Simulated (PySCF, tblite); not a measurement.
# CH₈BOPSi: protonation

Aim: compute the protonation of CH₈BOPSi (`BP[SiH2]OC`).

Computed with tblite 0.8.0 and PySCF 2.14.0 and routines of our own; the level stands in each step. Atoms count from 0.

## 1. The starting structure

13 atoms, charge 0, multiplicity 1; geometry from: start built from the parent or by distance geometry.

## 2. Geometry optimisation with GFN2-xTB

The job: settings as JSON, then the geometry in Å.

```
{"job": {"kind": "relax", "xc": "GFN2-xTB", "basis": "xTB"}, "charge": 0, "multiplicity": 1}
B      2.382800     0.701800     0.976100
P      1.968200    -1.093800     0.416800
Si     0.001000    -0.603100    -0.353800
O     -1.087800    -0.231200     0.937900
C     -2.336200     0.125700     0.443100
H      1.803100     1.173800     1.906000
H      3.126900     1.368000     0.346400
H      2.660400    -0.972400    -0.838400
H     -0.522200    -1.744800    -1.128500
H      0.086600     0.574400    -1.233800
H     -2.799300    -0.700300    -0.164300
H     -2.263500     1.050800    -0.179000
H     -3.028700     0.352000     1.293000
```

Started as:

```console
$ OMP_NUM_THREADS=1 python redox_run.py task.json out
```

The driver reads the jobs from task.json and runs them one after another.

The program printed:

```text
step      E/eV     max force
  0    -429.48821    2.465
  1    -429.69516    1.364
  2    -429.77542    1.021
  3    -429.79582    0.541
  4    -429.81726    0.387
  5    -429.82816    0.425
  6    -429.84635    0.393
  7    -429.85806    0.377
  8    -429.86946    0.282
  9    -429.87843    0.274
 10    -429.88764    0.309
 11    -429.89782    0.333
 12    -429.91147    0.383
 13    -429.92480    0.363
 14    -429.93355    0.225
 15    -429.93967    0.217
 16    -429.94515    0.182
 17    -429.94993    0.196
 18    -429.95420    0.178
 19    -429.95771    0.147
 20    -429.96096    0.131
 21    -429.96439    0.143
 22    -429.96808    0.155
 23    -429.97171    0.137
 24    -429.97488    0.126
 25    -429.97744    0.121
 26    -429.97959    0.139
 27    -429.98154    0.154
 28    -429.98328    0.120
 29    -429.98496    0.116
 30    -429.98675    0.123
 31    -429.98853    0.103
 32    -429.99005    0.098
 33    -429.99136    0.087
 34    -429.99270    0.117
 35    -429.99421    0.132
 36    -429.99580    0.102
 37    -429.99731    0.084
 38    -429.99867    0.083
 39    -430.00000    0.092
 40    -430.00146    0.103
 41    -430.00306    0.096
 42    -430.00448    0.153
 43    -430.00494    0.129
 44    -430.00674    0.099
 45    -430.00776    0.066
 46    -430.00848    0.049
 47    -430.00876    0.040
 48    -430.00903    0.052
 49    -430.00922    0.057
 50    -430.00955    0.046
 51    -430.00976    0.036
 52    -430.00996    0.035
 53    -430.01013    0.031
 54    -430.01026    0.027
 55    -430.01036    0.021
 56    -430.01044    0.019
 57    -430.01048    0.015
 58    -430.01052    0.022
 59    -430.01056    0.025
 60    -430.01062    0.024
 61    -430.01069    0.021
 62    -430.01075    0.019
 63    -430.01082    0.020
 64    -430.01089    0.025
 65    -430.01097    0.026
 66    -430.01105    0.024
 67    -430.01111    0.020
 68    -430.01116    0.019
 69    -430.01123    0.028
 70    -430.01132    0.030
 71    -430.01140    0.024
 72    -430.01145    0.013
 73    -430.01147    0.013
 74    -430.01150    0.016
 75    -430.01155    0.022
 76    -430.01161    0.027
 77    -430.01167    0.019
 78    -430.01171    0.017
 79    -430.01174    0.019
 80    -430.01177    0.021
 81    -430.01182    0.022
 82    -430.01185    0.014
 83    -430.01187    0.009
```

Step by step: (not every step is listed)

| step | energy from step 0 (eV) | largest force (eV/Å) |
| --- | --- | --- |
| 0 | 0.0000 | 2.4654 |
| 1 | -0.2070 | 1.3642 |
| 2 | -0.2872 | 1.0214 |
| 3 | -0.3076 | 0.5410 |
| 4 | -0.3290 | 0.3865 |
| 5 | -0.3400 | 0.4251 |
| 6 | -0.3581 | 0.3927 |
| 7 | -0.3699 | 0.3772 |
| 8 | -0.3813 | 0.2824 |
| 15 | -0.4515 | 0.2171 |
| 22 | -0.4799 | 0.1554 |
| 29 | -0.4968 | 0.1164 |
| 36 | -0.5076 | 0.1021 |
| 43 | -0.5167 | 0.1295 |
| 50 | -0.5213 | 0.0460 |
| 57 | -0.5223 | 0.0148 |
| 64 | -0.5227 | 0.0247 |
| 71 | -0.5232 | 0.0241 |
| 78 | -0.5235 | 0.0171 |
| 79 | -0.5235 | 0.0186 |
| 80 | -0.5236 | 0.0208 |
| 81 | -0.5236 | 0.0216 |
| 82 | -0.5236 | 0.0144 |
| 83 | -0.5237 | 0.0093 |

Distances of close pairs at the start and the end, largest changes first:

| bond | before (Å) | after (Å) | change (Å) |
| --- | --- | --- | --- |
| Si2–O3 | 1.730 | 1.615 | -0.115 |
| B0–P1 | 1.926 | 1.829 | -0.097 |
| P1–H7 | 1.439 | 1.380 | -0.059 |
| P1–Si2 | 2.169 | 2.216 | +0.047 |
| C4–H10 | 1.125 | 1.092 | -0.033 |
| C4–H12 | 1.119 | 1.090 | -0.029 |
| C4–H11 | 1.117 | 1.092 | -0.025 |
| B0–H5 | 1.193 | 1.170 | -0.023 |

The end geometry stands in the next job.

## 3. Vibrational analysis with GFN2-xTB

The job: settings as JSON, then the geometry in Å.

```
{"job": {"kind": "ir", "xc": "GFN2-xTB", "basis": "xTB"}, "charge": 0, "multiplicity": 1}
B      2.462984     0.777619     1.027052
P      1.844090    -0.849277     0.464914
Si    -0.046398    -0.522687    -0.643271
O     -1.051549    -0.180382     0.573419
C     -2.416961     0.100582     0.517432
H      1.772782     1.426432     1.713738
H      3.567104     1.103883     0.820467
H      2.655929    -1.165093    -0.604975
H     -0.408613    -1.770493    -1.326667
H     -0.049650     0.551355    -1.651781
H     -2.961487    -0.715998     0.038878
H     -2.599696     1.018013    -0.046273
H     -2.777312     0.227021     1.538509
```

The program printed:

```text
mode    cm-1     km/mol
  1      42.0      0.31
  2      78.7      0.95
  3     102.8      2.24
  4     115.4      0.94
  5     123.4      2.23
  6     242.4     12.88
  7     284.7      4.11
  8     487.3     56.52
  9     504.6     23.90
 10     572.3     23.16
 11     590.2     42.75
 12     711.1     86.14
 13     733.0    367.14
 14     764.4     97.62
 15     781.6     73.19
 16     806.7     41.08
 17     824.3    251.43
 18     881.6      3.65
 19    1131.8      1.78
 20    1133.3     76.01
 21    1158.1     88.24
 22    1159.8    176.03
 23    1416.5      0.04
 24    1479.8      6.66
 25    1486.3      2.27
 26    2145.4    283.55
 27    2206.1    149.06
 28    2345.4    167.54
 29    2625.2    100.88
 30    2664.1    108.68
 31    2957.4     33.98
 32    2970.0     43.07
 33    2998.7     19.52
ZPE 230.429  H(298)-E 256.558  G(298)-E 143.077 kJ/mol  S 380.62 J/(mol K)
```

Which atoms move in the most intense modes:

| cm⁻¹ | km/mol | atoms |
| --- | --- | --- |
| 733 | 367.1 | H9 29 %, H8 29 % |
| 824 | 251.4 | H9 46 %, H8 43 % |
| 1160 | 176.0 | O3 44 %, C4 25 %, H12 17 % |
| 2145 | 283.6 | H9 88 % |
| 2206 | 149.1 | H8 88 % |
| 2345 | 167.5 | H7 97 % |
| 2625 | 100.9 | H6 52 %, H5 44 % |
| 2664 | 108.7 | H5 48 %, H6 40 %, B0 11 % |

## 4. Relaxing the molecule at PBE0-D3(BJ)/def2-SVP

The job, as its differences from that of step 3:

```diff
@@ -1,2 +1,2 @@
-{"job": {"kind": "ir", "xc": "GFN2-xTB", "basis": "xTB"}, "charge": 0, "multiplicity": 1}
+{"job": {"xc": "PBE0", "basis": "def2-SVP", "d3": "d3bj", "grid": 1, "kind": "geom"}, "charge": 0, "multiplicity": 1}
 B      2.462984     0.777619     1.027052
```

The program printed:

```text
step   0  E = -773.12043885  max force = 0.021758
step   1  E = -773.12638013  max force = 0.005365
step   2  E = -773.12677234  max force = 0.001238
step   3  E = -773.12683892  max force = 0.000546
step   4  E = -773.12689028  max force = 0.000812
step   5  E = -773.12693997  max force = 0.000759
step   6  E = -773.12697036  max force = 0.000464
step   7  E = -773.12699578  max force = 0.000251
step   8  E = -773.12701351  max force = 0.000268
step   9  E = -773.12702373  max force = 0.000211
optimisation converged
```

Run time: 87 s. Hardware: 1 thread of AMD EPYC, shared host; peak memory 0.51 GiB.

Relaxation path:

| step | energy from step 0 (eV) | largest force component (eV/Å) |
| --- | --- | --- |
| 0 | 0.0000 | 1.1188 |
| 1 | -0.1617 | 0.2759 |
| 2 | -0.1723 | 0.0637 |
| 3 | -0.1742 | 0.0281 |
| 4 | -0.1756 | 0.0418 |
| 5 | -0.1769 | 0.0390 |
| 6 | -0.1777 | 0.0239 |
| 7 | -0.1784 | 0.0129 |
| 8 | -0.1789 | 0.0138 |
| 9 | -0.1792 | 0.0109 |

Distances of close pairs at the start and the end, largest changes first:

| bond | before (Å) | after (Å) | change (Å) |
| --- | --- | --- | --- |
| Si2–O3 | 1.615 | 1.658 | +0.043 |
| P1–H7 | 1.380 | 1.421 | +0.041 |
| B0–H5 | 1.170 | 1.207 | +0.037 |
| B0–H6 | 1.170 | 1.206 | +0.037 |
| Si2–H8 | 1.468 | 1.496 | +0.028 |
| B0–P1 | 1.829 | 1.855 | +0.026 |
| Si2–H9 | 1.473 | 1.498 | +0.025 |
| P1–Si2 | 2.216 | 2.236 | +0.020 |

The final coordinates are the input of the step that follows.

| at the end point | value |
| --- | --- |
| point group (found at 0.08 Å tolerance) | C1 |
| rotational constants (GHz, main isotopes) | 6.395, 1.536, 1.378 |
| dipole moment (D) | 1.90 |

## 5. Harmonic vibrations (CH₈BOPSi): PBE0-D3(BJ)/def2-SVP

The job: settings as JSON, then the geometry in Å.

```
{"job": {"xc": "PBE0", "basis": "def2-SVP", "d3": "d3bj", "grid": 2, "kind": "hessian"}, "charge": 0, "multiplicity": 1}
B      2.447400     0.836963     0.992043
P      1.907629    -0.866476     0.494467
Si    -0.037409    -0.609174    -0.577480
O     -1.148150    -0.409575     0.637523
C     -2.439018     0.111723     0.487035
H      1.632622     1.558716     1.514476
H      3.605517     1.165240     0.911023
H      2.791838    -1.286989    -0.535434
H     -0.266565    -1.845410    -1.388953
H     -0.099563     0.571464    -1.497313
H     -3.129312    -0.627910     0.042976
H     -2.453327     1.018396    -0.145843
H     -2.826568     0.384231     1.480306
```

The program printed:

```text
coarse grid: 11472 points
cycle   1  E = -772.9511896681  dE =  1.888e-01  |g| = 6.095e-01  |ddm| = 3.361e+00
cycle   2  E = -772.8136697584  dE =  1.375e-01  |g| = 1.030e+00  |ddm| = 1.544e+00
cycle   3  E = -773.0272498321  dE = -2.136e-01  |g| = 5.316e-02  |ddm| = 1.053e+00
cycle   4  E = -773.0277430065  dE = -4.932e-04  |g| = 2.445e-02  |ddm| = 8.899e-02
cycle   5  E = -773.0279552892  dE = -2.123e-04  |g| = 6.481e-03  |ddm| = 4.146e-02
cycle   6  E = -773.0279700723  dE = -1.478e-05  |g| = 1.635e-03  |ddm| = 9.934e-03
cycle   7  E = -773.0279710681  dE = -9.958e-07  |g| = 3.022e-04  |ddm| = 2.880e-03
final grid: 100456 points
cycle   8  E = -773.1269808795  dE = -1.595e-05  |g| = 7.576e-03  |ddm| = 2.293e-02
cycle   9  E = -773.1269702373  dE =  1.064e-05  |g| = 1.056e-02  |ddm| = 1.393e-02
cycle  10  E = -773.1269932333  dE = -2.300e-05  |g| = 9.674e-04  |ddm| = 8.594e-03
cycle  11  E = -773.1269934532  dE = -2.199e-07  |g| = 1.431e-04  |ddm| = 1.082e-03
cycle  12  E = -773.1269934589  dE = -5.663e-09  |g| = 4.692e-05  |ddm| = 2.258e-04
cycle  13  E = -773.1269934596  dE = -7.421e-10  |g| = 1.796e-05  |ddm| = 8.882e-05
cycle  14  E = -773.1269934598  dE = -1.221e-10  |g| = 3.493e-06  |ddm| = 2.550e-05
cycle  15  E = -773.1269934598  dE =  1.592e-12  |g| = 6.812e-07  |ddm| = 5.595e-06
converged SCF energy = -773.1269934598

mode    cm-1
  1      22.5
  2      46.7
  3      93.6
  4     106.0
  5     139.4
  6     236.8
  7     325.8
  8     467.3
  9     514.5
 10     577.5
 11     686.5
 12     703.4
 13     768.8
 14     779.0
 15     855.3
 16     875.2
 17     927.7
 18     976.0
 19    1154.8
 20    1173.5
 21    1179.9
 22    1227.7
 23    1471.2
 24    1476.5
 25    1480.2
 26    2204.3
 27    2214.4
 28    2451.5
 29    2585.3
 30    2694.1
 31    3013.7
 32    3093.4
 33    3141.9
ZPE 237.247  H(298)-E 263.180  G(298)-E 149.180 kJ/mol  S 382.36 J/(mol K)
```

It took 6.7 min on 1 thread of AMD EPYC, shared host; peak memory 1.7 GiB.

Zero-point energy 237.25 kJ/mol (xTB gave 230.43).

## 6. Single point (CH8BOPSi): B3LYP-D3(BJ)/def2-TZVP

Geometry: PBE0-D3(BJ)/def2-SVP.

The job, as its differences from that of step 5:

```diff
@@ -1,2 +1,2 @@
-{"job": {"xc": "PBE0", "basis": "def2-SVP", "d3": "d3bj", "grid": 2, "kind": "hessian"}, "charge": 0, "multiplicity": 1}
+{"job": {"kind": "sp", "xc": "B3LYP", "basis": "def2-TZVP", "d3": "d3bj", "grid": 2}, "charge": 0, "multiplicity": 1}
 B      2.447400     0.836963     0.992043
```

The program printed:

```text
coarse grid: 11472 points
cycle   1  E = -773.9065237763  dE =  1.999e-01  |g| = 7.367e-01  |ddm| = 2.535e+00
cycle   2  E = -773.6388101576  dE =  2.677e-01  |g| = 1.383e+00  |ddm| = 1.445e+00
cycle   3  E = -774.0047163451  dE = -3.659e-01  |g| = 9.254e-02  |ddm| = 1.097e+00
cycle   4  E = -774.0060777928  dE = -1.361e-03  |g| = 4.339e-02  |ddm| = 1.016e-01
cycle   5  E = -774.0066326562  dE = -5.549e-04  |g| = 1.323e-02  |ddm| = 4.737e-02
cycle   6  E = -774.0066912148  dE = -5.856e-05  |g| = 3.501e-03  |ddm| = 1.360e-02
cycle   7  E = -774.0066946159  dE = -3.401e-06  |g| = 6.520e-04  |ddm| = 3.688e-03
final grid: 100456 points
cycle   8  E = -773.9992020895  dE = -2.862e-05  |g| = 4.007e-03  |ddm| = 2.890e-02
cycle   9  E = -773.9992003008  dE =  1.789e-06  |g| = 5.058e-03  |ddm| = 4.751e-03
cycle  10  E = -773.9992055086  dE = -5.208e-06  |g| = 6.538e-04  |ddm| = 2.565e-03
cycle  11  E = -773.9992055776  dE = -6.901e-08  |g| = 2.477e-04  |ddm| = 5.817e-04
cycle  12  E = -773.9992055896  dE = -1.200e-08  |g| = 4.018e-05  |ddm| = 1.713e-04
cycle  13  E = -773.9992055900  dE = -3.620e-10  |g| = 1.185e-05  |ddm| = 4.457e-05
converged SCF energy = -773.9992055900
```

Wall time 21 s (1 thread of AMD EPYC, shared host); peak memory 0.68 GiB.

## 7. Geometry optimisation with GFN2-xTB

This step treats CH9BOPSi+, `B[PH2+][SiH2]OC`.

The job: settings as JSON, then the geometry in Å.

```
{"job": {"kind": "relax", "xc": "GFN2-xTB", "basis": "xTB"}, "charge": 1, "multiplicity": 1}
B      2.463600     0.830800     0.986800
P      1.896900    -0.857800     0.471500
Si    -0.020000    -0.616800    -0.574300
O     -1.150600    -0.395000     0.616900
C     -2.442200     0.107900     0.498400
H      1.621600     1.557000     1.505700
H      3.605900     1.171100     0.900000
H      2.803300    -1.278000    -0.530400
H     -0.257600    -1.852200    -1.390200
H     -0.108900     0.568800    -1.492000
H     -3.136200    -0.631900     0.036100
H     -2.461800     1.011700    -0.146000
H     -2.837700     0.386600     1.496900
H      1.639500    -1.674100     1.596800
```

The program printed:

```text
step      E/eV     max force
  0    -431.88162    3.001
  1    -432.11434    1.509
  2    -432.24070    0.855
  3    -432.31007    0.787
  4    -432.38311    0.607
  5    -432.43162    0.505
  6    -432.45558    0.288
  7    -432.46653    0.243
  8    -432.47428    0.243
  9    -432.48637    0.291
 10    -432.49832    0.275
 11    -432.50745    0.225
 12    -432.51430    0.224
 13    -432.52227    0.231
 14    -432.53493    0.324
 15    -432.55144    0.346
 16    -432.56489    0.278
 17    -432.57411    0.235
 18    -432.58276    0.301
 19    -432.59094    0.301
 20    -432.59959    0.254
 21    -432.60688    0.175
 22    -432.61244    0.192
 23    -432.61636    0.148
 24    -432.61974    0.139
 25    -432.62374    0.134
 26    -432.62834    0.172
 27    -432.63265    0.179
 28    -432.63620    0.150
 29    -432.63960    0.173
 30    -432.64349    0.177
 31    -432.64738    0.251
 32    -432.65003    0.122
 33    -432.65145    0.074
 34    -432.65242    0.080
 35    -432.65360    0.133
 36    -432.65495    0.136
 37    -432.65590    0.076
 38    -432.65641    0.042
 39    -432.65672    0.052
 40    -432.65705    0.074
 41    -432.65745    0.077
 42    -432.65791    0.057
 43    -432.65843    0.062
 44    -432.65898    0.060
 45    -432.65956    0.068
 46    -432.66013    0.077
 47    -432.66067    0.064
 48    -432.66112    0.060
 49    -432.66149    0.055
 50    -432.66181    0.052
 51    -432.66214    0.045
 52    -432.66248    0.048
 53    -432.66281    0.052
 54    -432.66314    0.062
 55    -432.66346    0.044
 56    -432.66385    0.049
 57    -432.66439    0.064
 58    -432.66498    0.080
 59    -432.66561    0.072
 60    -432.66612    0.058
 61    -432.66654    0.060
 62    -432.66693    0.053
 63    -432.66738    0.056
 64    -432.66785    0.054
 65    -432.66816    0.039
 66    -432.66827    0.037
 67    -432.66835    0.028
 68    -432.66842    0.025
 69    -432.66858    0.024
 70    -432.66876    0.033
 71    -432.66897    0.042
 72    -432.66913    0.022
 73    -432.66922    0.021
 74    -432.66929    0.014
 75    -432.66936    0.013
 76    -432.66940    0.014
 77    -432.66943    0.011
 78    -432.66944    0.009
```

Along the way: (not every step is listed)

| step | energy from step 0 (eV) | largest force (eV/Å) |
| --- | --- | --- |
| 0 | 0.0000 | 3.0009 |
| 1 | -0.2327 | 1.5092 |
| 2 | -0.3591 | 0.8549 |
| 3 | -0.4284 | 0.7870 |
| 4 | -0.5015 | 0.6065 |
| 5 | -0.5500 | 0.5055 |
| 6 | -0.5740 | 0.2882 |
| 7 | -0.5849 | 0.2434 |
| 8 | -0.5927 | 0.2425 |
| 14 | -0.6533 | 0.3242 |
| 20 | -0.7180 | 0.2538 |
| 26 | -0.7467 | 0.1720 |
| 32 | -0.7684 | 0.1221 |
| 38 | -0.7748 | 0.0415 |
| 44 | -0.7774 | 0.0597 |
| 50 | -0.7802 | 0.0520 |
| 56 | -0.7822 | 0.0486 |
| 62 | -0.7853 | 0.0530 |
| 68 | -0.7868 | 0.0252 |
| 73 | -0.7876 | 0.0213 |
| 74 | -0.7877 | 0.0139 |
| 75 | -0.7877 | 0.0127 |
| 76 | -0.7878 | 0.0145 |
| 77 | -0.7878 | 0.0106 |
| 78 | -0.7878 | 0.0092 |

Close pairs (by a distance rule), those that changed most:

| bond | before (Å) | after (Å) | change (Å) |
| --- | --- | --- | --- |
| P1–Si2 | 2.197 | 2.322 | +0.125 |
| Si2–O3 | 1.657 | 1.593 | -0.065 |
| B0–H5 | 1.227 | 1.165 | -0.062 |
| Si2–H9 | 1.502 | 1.460 | -0.042 |
| Si2–H8 | 1.499 | 1.460 | -0.040 |
| P1–H7 | 1.415 | 1.375 | -0.039 |
| P1–H13 | 1.414 | 1.377 | -0.037 |
| B0–H6 | 1.195 | 1.165 | -0.030 |

The final coordinates are the input of the step that follows.

## 8. Harmonic vibrations with GFN2-xTB

The job: settings as JSON, then the geometry in Å.

```
{"job": {"kind": "ir", "xc": "GFN2-xTB", "basis": "xTB"}, "charge": 1, "multiplicity": 1}
B      2.490956     0.866218     1.131769
P      1.760688    -0.719717     0.503633
Si    -0.118168    -0.595141    -0.854289
O     -1.084534    -0.158790     0.334117
C     -2.459859     0.125264     0.494967
H      2.140658     1.295893     2.156300
H      3.235112     1.448742     0.449682
H      2.703791    -1.431117    -0.200770
H     -0.308775    -1.946568    -1.371565
H      0.174067     0.433515    -1.848537
H     -3.064251    -0.705120     0.133601
H     -2.722433     1.029228    -0.052587
H     -2.640232     0.275071     1.558477
H      1.508824    -1.589438     1.541413
```

The program printed:

```text
mode    cm-1     km/mol
  1      25.7      0.23
  2      59.2      0.16
  3      91.5      0.65
  4     119.4      2.85
  5     129.7      7.67
  6     177.1      0.20
  7     207.5      6.63
  8     372.2     39.77
  9     405.6      5.62
 10     470.8     35.87
 11     548.5     44.62
 12     594.3      3.81
 13     627.9     29.06
 14     704.0    294.36
 15     730.7      8.93
 16     748.9     18.31
 17     775.3    138.41
 18     783.1    121.86
 19     817.9      5.79
 20    1069.3     42.39
 21    1110.0      0.40
 22    1114.1      7.45
 23    1124.6      9.86
 24    1185.2    285.06
 25    1404.8     10.43
 26    1452.9     16.36
 27    1454.0     10.38
 28    2286.7    182.33
 29    2296.3     30.63
 30    2397.6     22.94
 31    2439.6     55.81
 32    2669.4      4.88
 33    2730.4     11.21
 34    3011.2      5.95
 35    3013.9     10.62
 36    3021.5      0.86
ZPE 252.236  H(298)-E 280.661  G(298)-E 162.376 kJ/mol  S 396.73 J/(mol K)
```

The strongest bands and the atoms that carry them (share of the mass-weighted mode):

| cm⁻¹ | km/mol | atoms |
| --- | --- | --- |
| 548 | 44.6 | H9 44 %, H8 44 % |
| 704 | 294.4 | H9 36 %, H8 29 %, B0 15 % |
| 775 | 138.4 | H6 25 %, H5 24 %, B0 23 % |
| 783 | 121.9 | Si2 31 %, C4 22 %, O3 11 %, H9 11 % |
| 1069 | 42.4 | H7 47 %, H13 46 % |
| 1185 | 285.1 | O3 65 %, C4 23 % |
| 2287 | 182.3 | H9 63 %, H8 32 % |
| 2440 | 55.8 | H7 68 %, H13 29 % |

## 9. Optimising the geometry at PBE0-D3(BJ)/def2-SVP

This step treats CH9BOPSi+, `B[PH2+][SiH2]OC`.

The job, as its differences from that of step 8:

```diff
@@ -1,2 +1,2 @@
-{"job": {"kind": "ir", "xc": "GFN2-xTB", "basis": "xTB"}, "charge": 1, "multiplicity": 1}
+{"job": {"xc": "PBE0", "basis": "def2-SVP", "d3": "d3bj", "grid": 1, "kind": "geom"}, "charge": 1, "multiplicity": 1}
 B      2.490956     0.866218     1.131769
```

The program printed:

```text
step   0  E = -773.44803394  max force = 0.016837
step   1  E = -773.45541980  max force = 0.004145
step   2  E = -773.45602296  max force = 0.001661
step   3  E = -773.45619328  max force = 0.000760
step   4  E = -773.45642456  max force = 0.001581
step   5  E = -773.45669818  max force = 0.001282
step   6  E = -773.45757229  max force = 0.001691
step   7  E = -773.45786167  max force = 0.001244
step   8  E = -773.45870064  max force = 0.003286
step   9  E = -773.45952030  max force = 0.007233
step  10  E = -773.45917781  max force = 0.017931
step  11  E = -773.46400319  max force = 0.017195
step  12  E = -773.46755891  max force = 0.033487
step  13  E = -773.47157958  max force = 0.026625
step  14  E = -773.47406795  max force = 0.020266
step  15  E = -773.47922446  max force = 0.023606
step  16  E = -773.47603144  max force = 0.044932
step  17  E = -773.48435061  max force = 0.011093
step  18  E = -773.48708682  max force = 0.005271
step  19  E = -773.48785920  max force = 0.002734
step  20  E = -773.48807115  max force = 0.003127
step  21  E = -773.48818906  max force = 0.002006
step  22  E = -773.48823875  max force = 0.001017
step  23  E = -773.48825816  max force = 0.000623
step  24  E = -773.48827081  max force = 0.000389
optimisation converged
```

It took 4.5 min on 1 thread of AMD EPYC, shared host; peak memory 0.55 GiB.

The steps of the relaxation: (the energy doesn't fall at every step)

| step | energy from step 0 (eV) | largest force component (eV/Å) |
| --- | --- | --- |
| 0 | 0.0000 | 0.8658 |
| 1 | -0.2010 | 0.2131 |
| 2 | -0.2174 | 0.0854 |
| 3 | -0.2220 | 0.0391 |
| 4 | -0.2283 | 0.0813 |
| 5 | -0.2358 | 0.0659 |
| 6 | -0.2596 | 0.0870 |
| 7 | -0.2674 | 0.0640 |
| 8 | -0.2903 | 0.1690 |
| 9 | -0.3126 | 0.3719 |
| 10 | -0.3032 | 0.9220 |
| 11 | -0.4345 | 0.8842 |
| 12 | -0.5313 | 1.7220 |
| 13 | -0.6407 | 1.3691 |
| 14 | -0.7084 | 1.0421 |
| 15 | -0.8487 | 1.2139 |
| 16 | -0.7619 | 2.3105 |
| 17 | -0.9882 | 0.5704 |
| 18 | -1.0627 | 0.2710 |
| 19 | -1.0837 | 0.1406 |
| 20 | -1.0895 | 0.1608 |
| 21 | -1.0927 | 0.1032 |
| 22 | -1.0940 | 0.0523 |
| 23 | -1.0946 | 0.0320 |
| 24 | -1.0949 | 0.0200 |

Distances of close pairs at the start and the end, largest changes first:

| bond | before (Å) | after (Å) | change (Å) |
| --- | --- | --- | --- |
| B0–O3 | 3.804 | 1.603 | -2.201 |
| Si2–O3 | 1.593 | 1.744 | +0.151 |
| B0–P1 | 1.856 | 1.999 | +0.143 |
| P1–Si2 | 2.322 | 2.257 | -0.064 |
| B0–H6 | 1.165 | 1.208 | +0.042 |
| B0–H5 | 1.165 | 1.205 | +0.040 |
| P1–H7 | 1.375 | 1.410 | +0.035 |
| P1–H13 | 1.377 | 1.411 | +0.034 |

The next job starts from the end point, and lists it.

| at the end point | value |
| --- | --- |
| point group (found at 0.08 Å tolerance) | C1 |
| rotational constants (GHz, main isotopes) | 5.017, 2.380, 1.722 |

(Continued in part 2 of 3.)
